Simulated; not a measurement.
# BeSb3: structure types compared

Which of 2 starting structures gives the lowest energy for BeSb3? Each is relaxed alike.

Method: DFT PBE, scalar-relativistic, plane waves, PAW.

## 1. Starting point

Symmetry: P6/mmm, No. 191, hexagonal system. Conventional cell: a = 4.709 Å, b = 4.709 Å, c = 4.970 Å, α = 90.00°, β = 90.00°, γ = 120.00°. Be (site symmetry 6/mmm) is surrounded by 8 Sb at 2.48 to 2.72 Å. Sb (site symmetry 6/mmm) is surrounded by 2 Be at 2.48 Å. Around Sb (site symmetry -6m2) lie 3 Sb at 2.72 Å and 3 Be at 2.72 Å.

As a file:

```cif
data_structure
_symmetry_space_group_name_H-M 'P 1'
_symmetry_Int_Tables_number 1
_cell_length_a 4.7089
_cell_length_b 4.7089
_cell_length_c 4.9698
_cell_angle_alpha 90.000
_cell_angle_beta 90.000
_cell_angle_gamma 120.000
_cell_volume 95.44
loop_
_atom_site_label
_atom_site_type_symbol
_atom_site_fract_x
_atom_site_fract_y
_atom_site_fract_z
_atom_site_occupancy
Be1 Be 0.00000 0.00000 0.00000 1
Sb1 Sb 0.00000 0.00000 0.50000 1
Sb2 Sb 0.33333 0.66667 0.00000 1
Sb3 Sb 0.66667 0.33333 0.00000 1
```

This is candidate A: Li3N type (P6/mmm, No. 191).

## 2. A first look at the start (candidate A)

Contents of input.yaml:

```yaml
crystal:
  lattice:
    - [4.708915763, 0.0, 0.0]
    - [-2.3544578815, 4.0780406752, 0.0]
    - [0.0, 0.0, 4.9697719387]
  atoms:
    - { symbol: Be, position: [0.0, 0.0, 0.0] }
    - { symbol: Sb, position: [0.0, 0.0, 0.5] }
    - { symbol: Sb, position: [0.3333333333, 0.6666666667, 0.0] }
    - { symbol: Sb, position: [0.6666666667, 0.3333333333, 0.0] }
basis:
  ecutwfc: 420
kpoints:
  mp_grid: { grid: [6, 6, 4] }
hamiltonian:
  xc: pbe
scf:
  occupations: { method: gaussian, width: 0.1 }
  lower_state_search: "off"
output:
  forces: true
  stress: true
  eigenvalues: true
```

Run with:

```console
$ dft run input.yaml --threads 1 --pin off --max-ram 2560MiB --backend cpu --events-out ev --progress --plain --runs-dir out
```

The log of the run (excerpt; [...] marks lines left out):

```text
[...]
SCF converged after 8 iterations
Free energy (F): -19542.772683 eV
[...]
E sigma→0 (E₀):  -19542.764100 eV
Entropy (-TS):   -0.017165 eV (-4.291 meV/atom)
Fermi energy:    10.213257 eV
[...]
--- Forces (eV/Å), atoms counted from 1 ---
  atom   1  Be     0.00000000     0.00000000     0.00000000
  atom   2  Sb     0.00000000    -0.00000000     0.00000000
  atom   3  Sb     0.00000000     0.00000000     0.00000000
  atom   4  Sb    -0.00000000    -0.00000000    -0.00000000
[...]
--- Stress (GPa, compression-positive) ---
       17.463834       0.000000      -0.000000
        0.000000      17.463834      -0.000000
       -0.000000      -0.000000      -1.012021
  P = ⅓ Tr σ = 11.3052 GPa (113.052 kbar)
--- Band table (eV; the first three rows and the last of 21) ---
[...]
```

It took 3.8 s on 1 thread of Intel Xeon Platinum 8259CL at 2.50GHz (Skylake/Cascade Lake), shared host; peak memory 0.41 GiB.

From the probe: pressure 11.3 GPa, largest force 0.00 eV/Å, gap on this mesh none (metal). Stress or forces are large, so a loose relaxation on a coarse mesh comes first.

## 3. A loose first relaxation (candidate A)

input.yaml: that of step 2 with these lines changed.

```diff
@@ -23 +23,6 @@
   eigenvalues: true
+relax:
+  adjacent_minimum: "off"
+  f_tol: 0.04
+  max_steps: 70
+  cell: { stress_tol: 0.4 }
```

Run with:

```console
$ dft run input.yaml --threads 1 --pin off --max-ram 2560MiB --backend cpu --events-out ev --progress --plain --runs-dir out
```

The log of the run:

```text
Warning: RAYON_NUM_THREADS=1 ignored (pool sized by the plan → 1); use --threads N
Engine: dft, x86_64-unknown-linux-gnu
Pseudopotentials: kind: paw
Pseudopotential: Be, paw, valence charge 2, recommended cutoff 420 eV (normal), Be.paw
Pseudopotential: Sb, paw, valence charge 15, recommended cutoff 420 eV (normal), Sb.paw
Functional definition: PBE
  parameter kappa = 0.804
  parameter beta = 0.06672455060314922
  exchange = pbe_x(kappa = kappa, mu = beta*pi^2/3)
  correlation = pbe_c(beta = beta)
Crystal: 4 atoms, lattice volume = 95.435 Å³
Basis set: ecut = 420 eV, 1883 PW (Γ), exchange–correlation on 64×64×72 points (8 copies of the dense FFT grid, shifted against one another)
Bands: 29, of which v1, the nominal top of the filled ones, is band 24 counted from 1 (23 counted from 0)
Symmetry: 24 space group operations
Space group: P6/mmm (ITA 191), of the structure as read, at distance tolerance 4.6e-5 Å
k-points: 21 of 144
Non-local potential: Be, projectors of the file, l = 0: 2, l = 1: 2, l = 2: 1
Non-local potential: Sb, projectors of the file, l = 0: 2, l = 1: 2, l = 2: 2, l = 3: 2
PAW form: soft (Blöchl's): semilocal exchange-correlation on the pseudo side does not see the compensation charge
PAW one-centre angular grid: Be, 110 points (default); XC on 64 Gauss nodes
PAW one-centre angular grid: Sb, 590 points (default); XC on 64 Gauss nodes
Initial density: superposition of atomic densities (neutral atoms: chi_scale 0, normalization atom), corrected by the library's trained network
Initial wavefunctions: pseudopotential atomic-orbital guess
Functional: x = pbe(κ = 0.804, μ = 0.2195149727645171), c = pbe(β = 0.06672455060314922)
SCF iter   1: F=—  HF=-19542.784695 eV  |F-HF|=—  |Δ(HF+E_count)|=         —  Δρ=3.98e-3  dr2=3.21e-2  ethr=1.77e-3  ⟨swp⟩=7.2  Hψ=2923  notcnv=0
preconditioner: auto → Kerker (q_TF=auto, 2.425 Å⁻¹)  [metal: Δε(μ)=0.063 eV  Ē_g=8.037 eV  σ=0.100 eV  W_gap=0.33  n_scr=20 (ndim 8)  ℏωp=15.7 eV  f_vac=0.000  D(μ)=2.86/eV (n_scr^D=20)]
SCF iter   2: F=—  HF=-19542.777109 eV  |F-HF|=—  |Δ(HF+E_count)|=   7.59e-3  Δρ=2.57e-3  dr2=1.64e-2  ethr=6.82e-5  ⟨swp⟩=1.1  Hψ=779  notcnv=0
SCF iter   3: F=—  HF=-19542.773120 eV  |F-HF|=—  |Δ(HF+E_count)|=   3.99e-3  Δρ=9.58e-4  dr2=1.21e-3  ethr=3.49e-5  ⟨swp⟩=2.0  Hψ=734  notcnv=0
SCF iter   4: F=—  HF=-19542.772738 eV  |F-HF|=—  |Δ(HF+E_count)|=   3.82e-4  Δρ=5.31e-4  dr2=4.19e-4  ethr=2.58e-6  ⟨swp⟩=3.0  Hψ=1125  notcnv=0
SCF iter   5: F=—  HF=-19542.772730 eV  |F-HF|=—  |Δ(HF+E_count)|=   7.87e-6  Δρ=1.91e-4  dr2=6.82e-5  ethr=8.91e-7  ⟨swp⟩=2.1  Hψ=1086  notcnv=0
SCF iter   6: F=—  HF=-19542.772683 eV  |F-HF|=—  |Δ(HF+E_count)|=   4.75e-5  Δρ=5.73e-5  dr2=4.24e-6  ethr=1.45e-7  ⟨swp⟩=2.3  Hψ=846  notcnv=0
SCF iter   7: F=—  HF=-19542.772683 eV  |F-HF|=—  |Δ(HF+E_count)|=   2.65e-7  Δρ=1.55e-5  dr2=3.83e-7  ethr=9.02e-9  ⟨swp⟩=3.0  Hψ=1107  notcnv=0
SCF iter   8: F=-19542.772683 eV  HF=-19542.772683 eV  |F-HF|=4.08e-9  |Δ(HF+E_count)|=   8.56e-8  Δρ=1.96e-6  dr2=5.22e-9  ethr=2.13e-10  ⟨swp⟩=8.7  Hψ=2622  notcnv=0
SCF 1 converged in 8 iterations: F = -19542.772683 eV  dr2 = 5.22e-9
relax step   1: F+E_penalty+E_count = -19542.77268293 eV  Δ(F+E_penalty+E_count) = +0.000e0 eV  max|allowed force component| = 2.868e-16 eV/Å  Δτ_max = 0.0000 Å  P = +11.305 GPa  Ω = 95.435 Å³  (8 SCF iters, dr2 threshold 1.00e-7 eV, accepted)
Crystal: 4 atoms, lattice volume = 104.658 Å³
Basis set: ecut = 420 eV, 2075 PW (Γ), exchange–correlation on 64×64×72 points (8 copies of the dense FFT grid, shifted against one another)
Initial density: handed on by an earlier stage of this run
Initial wavefunctions: those handed on with the density
iter 1 solved again at ethr=1.23e-4 eV; its pass at ethr=3.10e-3 eV (dr2=5.77e-2 eV) is discarded
SCF iter   1: F=—  HF=-19543.482074 eV  |F-HF|=—  |Δ(HF+E_count)|=         —  Δρ=4.37e-3  dr2=5.80e-2  ethr=1.23e-4  ⟨swp⟩=1.0  Hψ=3894  notcnv=0
preconditioner: auto → Kerker (q_TF=auto, 2.388 Å⁻¹)  [metal: Δε(μ)=0.020 eV  Ē_g=7.584 eV  σ=0.100 eV  W_gap=0.11  n_scr=20 (ndim 8)  ℏωp=15.0 eV  f_vac=0.000  D(μ)=3.96/eV (n_scr^D=28)]
SCF iter   2: F=—  HF=-19543.471595 eV  |F-HF|=—  |Δ(HF+E_count)|=   1.05e-2  Δρ=2.66e-3  dr2=2.26e-2  ethr=1.23e-4  ⟨swp⟩=1.1  Hψ=616  notcnv=0
SCF iter   3: F=—  HF=-19543.465429 eV  |F-HF|=—  |Δ(HF+E_count)|=   6.17e-3  Δρ=4.03e-4  dr2=3.87e-4  ethr=4.81e-5  ⟨swp⟩=2.0  Hψ=734  notcnv=0
SCF iter   4: F=—  HF=-19543.465307 eV  |F-HF|=—  |Δ(HF+E_count)|=   1.23e-4  Δρ=1.67e-4  dr2=9.24e-5  ethr=8.23e-7  ⟨swp⟩=2.1  Hψ=732  notcnv=0
SCF iter   5: F=—  HF=-19543.465303 eV  |F-HF|=—  |Δ(HF+E_count)|=   3.26e-6  Δρ=6.94e-5  dr2=8.97e-6  ethr=1.97e-7  ⟨swp⟩=2.1  Hψ=844  notcnv=0
SCF iter   6: F=—  HF=-19543.465306 eV  |F-HF|=—  |Δ(HF+E_count)|=   2.67e-6  Δρ=2.21e-5  dr2=7.20e-7  ethr=1.91e-8  ⟨swp⟩=2.0  Hψ=920  notcnv=0
SCF iter   7: F=-19543.465307 eV  HF=-19543.465307 eV  |F-HF|=3.34e-8  |Δ(HF+E_count)|=   7.15e-7  Δρ=5.59e-6  dr2=4.64e-8  ethr=8.51e-10  ⟨swp⟩=6.7  Hψ=2421  notcnv=0
SCF 2 converged in 7 iterations: F = -19543.465307 eV  dr2 = 4.64e-8
relax step   2: F+E_penalty+E_count = -19543.46530688 eV  Δ(F+E_penalty+E_count) = -6.926e-1 eV  max|allowed force component| = 6.476e-17 eV/Å  Δτ_max = 0.0000 Å  P = +3.371 GPa  Ω = 104.658 Å³  energy of the carried Pulay correction = -2.191e-3 eV  (7 SCF iters, dr2 threshold 4.00e-7 eV, accepted)
Crystal: 4 atoms, lattice volume = 109.092 Å³
Basis set: ecut = 420 eV, 2123 PW (Γ), exchange–correlation on 64×64×72 points (8 copies of the dense FFT grid, shifted against one another)
iter 1 solved again at ethr=3.85e-5 eV; its pass at ethr=3.10e-3 eV (dr2=1.81e-2 eV) is discarded
SCF iter   1: F=—  HF=-19543.723916 eV  |F-HF|=—  |Δ(HF+E_count)|=         —  Δρ=2.92e-3  dr2=1.86e-2  ethr=3.85e-5  ⟨swp⟩=1.6  Hψ=3935  notcnv=0
preconditioner: auto → Kerker (q_TF=auto, 2.371 Å⁻¹)  [metal: Δε(μ)=0.065 eV  Ē_g=7.350 eV  σ=0.100 eV  W_gap=0.35  n_scr=20 (ndim 8)  ℏωp=14.7 eV  f_vac=0.000  D(μ)=2.79/eV (n_scr^D=20)]
SCF iter   2: F=—  HF=-19543.721033 eV  |F-HF|=—  |Δ(HF+E_count)|=   2.88e-3  Δρ=1.81e-3  dr2=7.63e-3  ethr=3.85e-5  ⟨swp⟩=1.0  Hψ=609  notcnv=0
SCF iter   3: F=—  HF=-19543.719155 eV  |F-HF|=—  |Δ(HF+E_count)|=   1.88e-3  Δρ=2.70e-4  dr2=1.83e-4  ethr=1.62e-5  ⟨swp⟩=2.0  Hψ=738  notcnv=0
SCF iter   4: F=—  HF=-19543.719062 eV  |F-HF|=—  |Δ(HF+E_count)|=   9.37e-5  Δρ=1.30e-4  dr2=4.89e-5  ethr=3.90e-7  ⟨swp⟩=2.0  Hψ=712  notcnv=0
SCF iter   5: F=—  HF=-19543.719065 eV  |F-HF|=—  |Δ(HF+E_count)|=   3.77e-6  Δρ=4.48e-5  dr2=4.81e-6  ethr=1.04e-7  ⟨swp⟩=2.0  Hψ=753  notcnv=0
SCF iter   6: F=-19543.719068 eV  HF=-19543.719067 eV  |F-HF|=1.41e-7  |Δ(HF+E_count)|=   2.04e-6  Δρ=1.08e-5  dr2=1.57e-7  ethr=8.51e-10  ⟨swp⟩=4.3  Hψ=2636  notcnv=0
SCF 3 converged in 6 iterations: F = -19543.719068 eV  dr2 = 1.57e-7
relax step   3: F+E_penalty+E_count = -19543.71906762 eV  Δ(F+E_penalty+E_count) = -2.538e-1 eV  max|allowed force component| = 8.327e-17 eV/Å  Δτ_max = 0.0000 Å  P = +0.181 GPa  Ω = 109.092 Å³  energy of the carried Pulay correction = -3.196e-3 eV  (6 SCF iters, dr2 threshold 4.00e-7 eV, accepted)
Crystal: 4 atoms, lattice volume = 107.537 Å³
Basis set: ecut = 420 eV, 2121 PW (Γ), exchange–correlation on 64×64×72 points (8 copies of the dense FFT grid, shifted against one another)
iter 1 solved again at ethr=4.97e-5 eV; its pass at ethr=3.10e-3 eV (dr2=2.34e-2 eV) is discarded
SCF iter   1: F=—  HF=-19543.809254 eV  |F-HF|=—  |Δ(HF+E_count)|=         —  Δρ=4.16e-3  dr2=2.54e-2  ethr=4.97e-5  ⟨swp⟩=2.0  Hψ=3412  notcnv=0
preconditioner: auto → Kerker (q_TF=auto, 2.377 Å⁻¹)  [metal: Δε(μ)=0.043 eV  Ē_g=7.367 eV  σ=0.100 eV  W_gap=0.24  n_scr=20 (ndim 8)  ℏωp=14.8 eV  f_vac=0.000  D(μ)=1.71/eV (n_scr^D=8)]
SCF iter   2: F=—  HF=-19543.803950 eV  |F-HF|=—  |Δ(HF+E_count)|=   5.30e-3  Δρ=2.49e-3  dr2=8.54e-3  ethr=4.97e-5  ⟨swp⟩=1.3  Hψ=616  notcnv=0
SCF iter   3: F=—  HF=-19543.801500 eV  |F-HF|=—  |Δ(HF+E_count)|=   2.45e-3  Δρ=3.30e-4  dr2=1.47e-4  ethr=1.82e-5  ⟨swp⟩=2.0  Hψ=760  notcnv=0
SCF iter   4: F=—  HF=-19543.801425 eV  |F-HF|=—  |Δ(HF+E_count)|=   7.48e-5  Δρ=9.74e-5  dr2=1.35e-5  ethr=3.12e-7  ⟨swp⟩=2.0  Hψ=829  notcnv=0
SCF iter   5: F=—  HF=-19543.801426 eV  |F-HF|=—  |Δ(HF+E_count)|=   4.71e-7  Δρ=2.24e-5  dr2=7.86e-7  ethr=2.87e-8  ⟨swp⟩=2.0  Hψ=818  notcnv=0
SCF iter   6: F=-19543.801426 eV  HF=-19543.801426 eV  |F-HF|=7.22e-9  |Δ(HF+E_count)|=   1.53e-7  Δρ=5.34e-6  dr2=3.20e-8  ethr=8.51e-10  ⟨swp⟩=7.0  Hψ=2532  notcnv=0
SCF 4 converged in 6 iterations: F = -19543.801426 eV  dr2 = 3.20e-8
relax step   4: F+E_penalty+E_count = -19543.80142582 eV  Δ(F+E_penalty+E_count) = -8.236e-2 eV  max|allowed force component| = 6.939e-17 eV/Å  Δτ_max = 0.0000 Å  P = +0.415 GPa  Ω = 107.537 Å³  energy of the carried Pulay correction = -2.898e-3 eV  (6 SCF iters, dr2 threshold 4.00e-7 eV, accepted)
Crystal: 4 atoms, lattice volume = 108.374 Å³
iter 1 solved again at ethr=3.10e-6 eV; its pass at ethr=3.10e-3 eV (dr2=1.46e-3 eV) is discarded
SCF iter   1: F=—  HF=-19543.804209 eV  |F-HF|=—  |Δ(HF+E_count)|=         —  Δρ=8.91e-4  dr2=1.61e-3  ethr=3.10e-6  ⟨swp⟩=2.3  Hψ=3363  notcnv=0
preconditioner: auto → Kerker (q_TF=auto, 2.374 Å⁻¹)  [metal: Δε(μ)=0.040 eV  Ē_g=7.343 eV  σ=0.100 eV  W_gap=0.22  n_scr=20 (ndim 8)  ℏωp=14.7 eV  f_vac=0.000  D(μ)=1.93/eV (n_scr^D=8)]
SCF iter   2: F=—  HF=-19543.803865 eV  |F-HF|=—  |Δ(HF+E_count)|=   3.44e-4  Δρ=5.20e-4  dr2=5.36e-4  ethr=3.10e-6  ⟨swp⟩=1.7  Hψ=632  notcnv=0
SCF iter   3: F=—  HF=-19543.803703 eV  |F-HF|=—  |Δ(HF+E_count)|=   1.62e-4  Δρ=7.23e-5  dr2=8.79e-6  ethr=1.14e-6  ⟨swp⟩=2.0  Hψ=756  notcnv=0
SCF iter   4: F=—  HF=-19543.803643 eV  |F-HF|=—  |Δ(HF+E_count)|=   5.94e-5  Δρ=2.65e-5  dr2=1.37e-6  ethr=1.87e-8  ⟨swp⟩=2.0  Hψ=850  notcnv=0
SCF iter   5: F=-19543.803644 eV  HF=-19543.803644 eV  |F-HF|=8.24e-9  |Δ(HF+E_count)|=   8.28e-8  Δρ=8.63e-6  dr2=2.04e-7  ethr=8.51e-10  ⟨swp⟩=7.0  Hψ=2542  notcnv=0
SCF 5 converged in 5 iterations: F = -19543.803644 eV  dr2 = 2.04e-7
relax step   5: F+E_penalty+E_count = -19543.80364351 eV  Δ(F+E_penalty+E_count) = -2.218e-3 eV  max|allowed force component| = 1.503e-16 eV/Å  Δτ_max = 0.0000 Å  P = +0.056 GPa  Ω = 108.374 Å³  energy of the carried Pulay correction = -3.074e-3 eV  (5 SCF iters, dr2 threshold 4.00e-7 eV, accepted)
Basis set: ecut = 420 eV, 2121 PW (Γ), exchange–correlation on 72×72×64 points (8 copies of the dense FFT grid, shifted against one another)
Initial wavefunctions: pseudopotential atomic-orbital guess (no wavefunctions were taken with the density)
iter 1 solved again at ethr=1.55e-6 eV; its pass at ethr=3.10e-3 eV (dr2=7.28e-4 eV) is discarded
SCF iter   1: F=—  HF=-19543.809662 eV  |F-HF|=—  |Δ(HF+E_count)|=         —  Δρ=1.30e-4  dr2=3.81e-6  ethr=1.55e-6  ⟨swp⟩=2.8  Hψ=4195  notcnv=0
eigensolver tolerance schedule: the retry pair's looser diagonalisation over-reported the residual by 190.18 of it (diagonalisation noise at 0.10 of the residual, at the tolerance the schedule requests for it); recorded, not acted on — ethr = c·dr2/N_el stays at c = 1.0e-1
preconditioner: auto → Kerker (q_TF=auto, 2.374 Å⁻¹)  [metal: Δε(μ)=0.041 eV  Ē_g=7.340 eV  σ=0.100 eV  W_gap=0.22  n_scr=20 (ndim 8)  ℏωp=14.7 eV  f_vac=0.000  D(μ)=1.93/eV (n_scr^D=8)]
SCF iter   2: F=—  HF=-19543.809698 eV  |F-HF|=—  |Δ(HF+E_count)|=   3.60e-5  Δρ=7.14e-5  dr2=1.19e-6  ethr=8.10e-9  ⟨swp⟩=2.9  Hψ=1221  notcnv=0
SCF iter   3: F=—  HF=-19543.809705 eV  |F-HF|=—  |Δ(HF+E_count)|=   7.47e-6  Δρ=5.82e-6  dr2=3.25e-8  ethr=2.53e-9  ⟨swp⟩=2.0  Hψ=899  notcnv=0
SCF iter   4: F=—  HF=-19543.809705 eV  |F-HF|=—  |Δ(HF+E_count)|=   3.54e-8  Δρ=1.78e-6  dr2=8.07e-9  ethr=6.91e-11  ⟨swp⟩=2.0  Hψ=794  notcnv=0
SCF iter   5: F=-19543.809705 eV  HF=-19543.809705 eV  |F-HF|=5.46e-11  |Δ(HF+E_count)|=   2.58e-9  Δρ=6.11e-7  dr2=9.52e-10  ethr=5.45e-12  ⟨swp⟩=6.2  Hψ=2299  notcnv=0
SCF 6 converged in 5 iterations: F = -19543.809705 eV  dr2 = 9.52e-10
relax step   6: F+E_penalty+E_count = -19543.80970516 eV  Δ(F+E_penalty+E_count) = -6.062e-3 eV  max|allowed force component| = 1.180e-16 eV/Å  Δτ_max = 0.0000 Å  P = +0.165 GPa  Ω = 108.374 Å³  stress off target by 3.07e-1 GPa  SCF on the basis re-selected at this cell (its energy is not comparable with the rows above)  (5 SCF iters)
basis re-selected at this cell: Δ(F+E_penalty+E_count) = -6.062e-3 eV, ΔP = +0.109 GPa vs the last step (what re-selecting the basis moved, of the pressure what is left beyond the Pulay correction that the steps carried, after the strain that the cell walked since its last selection, with what the two solves' SCF thresholds leave and, on support functions, any second-order correction that the steps lacked; it is no measure of the basis error at this ecutwfc). The dense FFT grid was sized anew with the basis: this SCF ran on 36×36×32 points, the steps before it on 32×32×36, so part of this shift can come from that change (see relax.cell in the input reference). This SCF's stress stands 3.07e-1 GPa from its target on what of the cell is left free (relax.cell.stress_tol is 4.00e-1 GPa) and its largest allowed force component is 1.18e-16 eV/Å (relax.f_tol is 4.00e-2 eV/Å): within both
SCF converged after 5 iterations
Free energy (F): -19543.809705 eV
Harris-Foulkes:  -19543.809705 eV  (|F-HF|=5.46e-11)
Internal energy: -19543.800063 eV  (E = F + TS)
E sigma→0 (E₀):  -19543.804884 eV
Entropy (-TS):   -0.009643 eV (-2.411 meV/atom)
Fermi energy:    8.460290 eV
--- Per-component energies (eV) ---
  E_band       = -559.634009
  E_kinetic    = 636.985376
  E_local      = -5109.319442  (includes V_loc(G=0)·N_el)
  E_nonlocal   = 1090.085382
  E_hartree    = 2305.674546
  E_xc         = -432.668443
  E_vxc        = -306.288892  (∫ρ·V_xc dr)
  E_paw        = -13784.242846  (= ΣΔE_a)
  E_vpaw       = -1482.446570  (= ΣTr[D̂ρ^β])
  E_aug_tail   = -0.000005  (compensation charges beyond the density's cutoff)
  E_ewald      = -4250.314630
  E_smearing   = -0.009643  (= −TS)
  E_closure    = 0.000000  (closes the sum)
  Σ components = -19543.809705   (vs F -19543.809705, Δ=0.00e0)
--- Forces (eV/Å), atoms counted from 1 ---
  atom   1  Be     0.00000000    -0.00000000     0.00000000
  atom   2  Sb     0.00000000     0.00000000     0.00000000
  atom   3  Sb     0.00000000    -0.00000000     0.00000000
  atom   4  Sb     0.00000000     0.00000000     0.00000000
  max |Σ_I F_I| component: 8.33e-17 eV/Å
--- Stress (GPa, compression-positive) ---
        0.307197       0.000000      -0.000000
       -0.000000       0.307197       0.000000
       -0.000000       0.000000      -0.118450
  P = ⅓ Tr σ = 0.1653 GPa (1.653 kbar)
--- Band table (eV; the first three rows and the last of 21) ---
  k-point 0: bands = ["-20.7362", "-20.7362", "-20.7088", "-20.6838", "-20.6838", "-20.6637", "-20.6637", "-20.6383", "-20.6383", "-20.6145", "-20.5873", "-20.5873", "-20.5236", "-20.4947", "-20.4947", "-3.5254", "0.1502", "2.1225", "4.3237", "5.2865", "5.2865", "5.5073", "5.5073", "8.4653", "8.8508", "10.6273", "10.9868", "10.9868", "13.8098"]
  k-point 1: bands = ["-20.7361", "-20.7361", "-20.7080", "-20.6848", "-20.6848", "-20.6643", "-20.6643", "-20.6379", "-20.6379", "-20.6139", "-20.5865", "-20.5865", "-20.5252", "-20.4951", "-20.4951", "-3.2618", "-0.4599", "2.2129", "4.4917", "5.3874", "5.3874", "5.9388", "5.9388", "7.3890", "9.4135", "9.4135", "9.8322", "10.4397", "13.5607"]
  k-point 2: bands = ["-20.7361", "-20.7361", "-20.7072", "-20.6857", "-20.6857", "-20.6648", "-20.6648", "-20.6375", "-20.6375", "-20.6132", "-20.5857", "-20.5857", "-20.5267", "-20.4954", "-20.4954", "-2.8656", "-1.1631", "2.3099", "4.9103", "5.4959", "5.4959", "6.3482", "6.8592", "6.8592", "7.7917", "7.7917", "9.2078", "12.6786", "12.6786"]
  k-point 20: bands = ["-20.7891", "-20.7338", "-20.7338", "-20.6897", "-20.6613", "-20.6613", "-20.6322", "-20.6257", "-20.6257", "-20.6086", "-20.5868", "-20.5868", "-20.5266", "-20.4966", "-20.4966", "-1.0294", "-1.0294", "-0.8500", "1.8634", "5.2401", "5.2401", "7.3551", "7.8631", "7.8631", "10.0804", "10.0804", "13.5363", "13.5363", "13.5386"]
--- Relaxed structure (5 steps of the walk, 5 accepted, 1 SCFs on fresh bases) ---
  F+E_penalty+E_count = -19543.80970516 eV   max|allowed force component| = 1.180e-16 eV/Å   (the final SCF, on the basis selected at the relaxed cell)
  cell:  # Å, volume = 108.3742 Å³
    - [5.199307544989524, 1.0584178535570475e-33, -7.938133901677854e-34]
    - [-2.599653772494762, 4.502732416049031, 2.6870167716208574e-18]
    - [-8.377876584542952e-34, 3.274577576405934e-18, 4.629182937624683]
  atoms:
    - { symbol: Be, position: [-1.429299169025577e-34, -2.8532885457300206e-35, 5.167051172951873e-35] }
    - { symbol: Sb, position: [2.8888949165808538e-34, 7.2222372914521344e-34, 0.5] }
    - { symbol: Sb, position: [0.33333333333333326, 0.6666666666666666, 3.851859888774472e-34] }
    - { symbol: Sb, position: [0.6666666666666666, 0.33333333333333326, -3.851859888774472e-34] }
```

It took 21 s on 1 thread of Intel Xeon Platinum 8259CL at 2.50GHz (Skylake/Cascade Lake), shared host; peak memory 0.42 GiB.

Step by step:

| step | E - E(step 1) (eV/cell) | largest force component (eV/Å) | pressure (GPa) | volume (Å³) |
| --- | --- | --- | --- | --- |
| 1 | 0.0000 | 0.0000 | 11.31 | 95.44 |
| 2 | -0.6926 | 0.0000 | 3.37 | 104.66 |
| 3 | -0.9464 | 0.0000 | 0.18 | 109.09 |
| 4 | -1.0287 | 0.0000 | 0.41 | 107.54 |
| 5 | -1.0310 | 0.0000 | 0.06 | 108.37 |
| 6 | -1.0370 | 0.0000 | 0.17 | 108.37 |

Step 1 is the start. Step 6 repeats the geometry before it on a plane-wave basis chosen anew for that cell, so its energy need not be comparable with the rows above.

|  | before | after | change |
| --- | --- | --- | --- |
| a (Å) | 4.709 | 5.199 | +10.4 % |
| b (Å) | 4.709 | 5.199 | +10.4 % |
| c (Å) | 4.970 | 4.629 | -6.9 % |
| volume (Å³/atom) | 23.86 | 27.09 | +13.6 % |
| shortest distance (Å) | 2.485 | 2.315 | -6.9 % |
| space group (0.01 Å) | P6/mmm | P6/mmm | same |

Forces and stress were held to the start's 24 operations: a distortion of lower symmetry was not tested.

(Continued in part 2 of 3.)
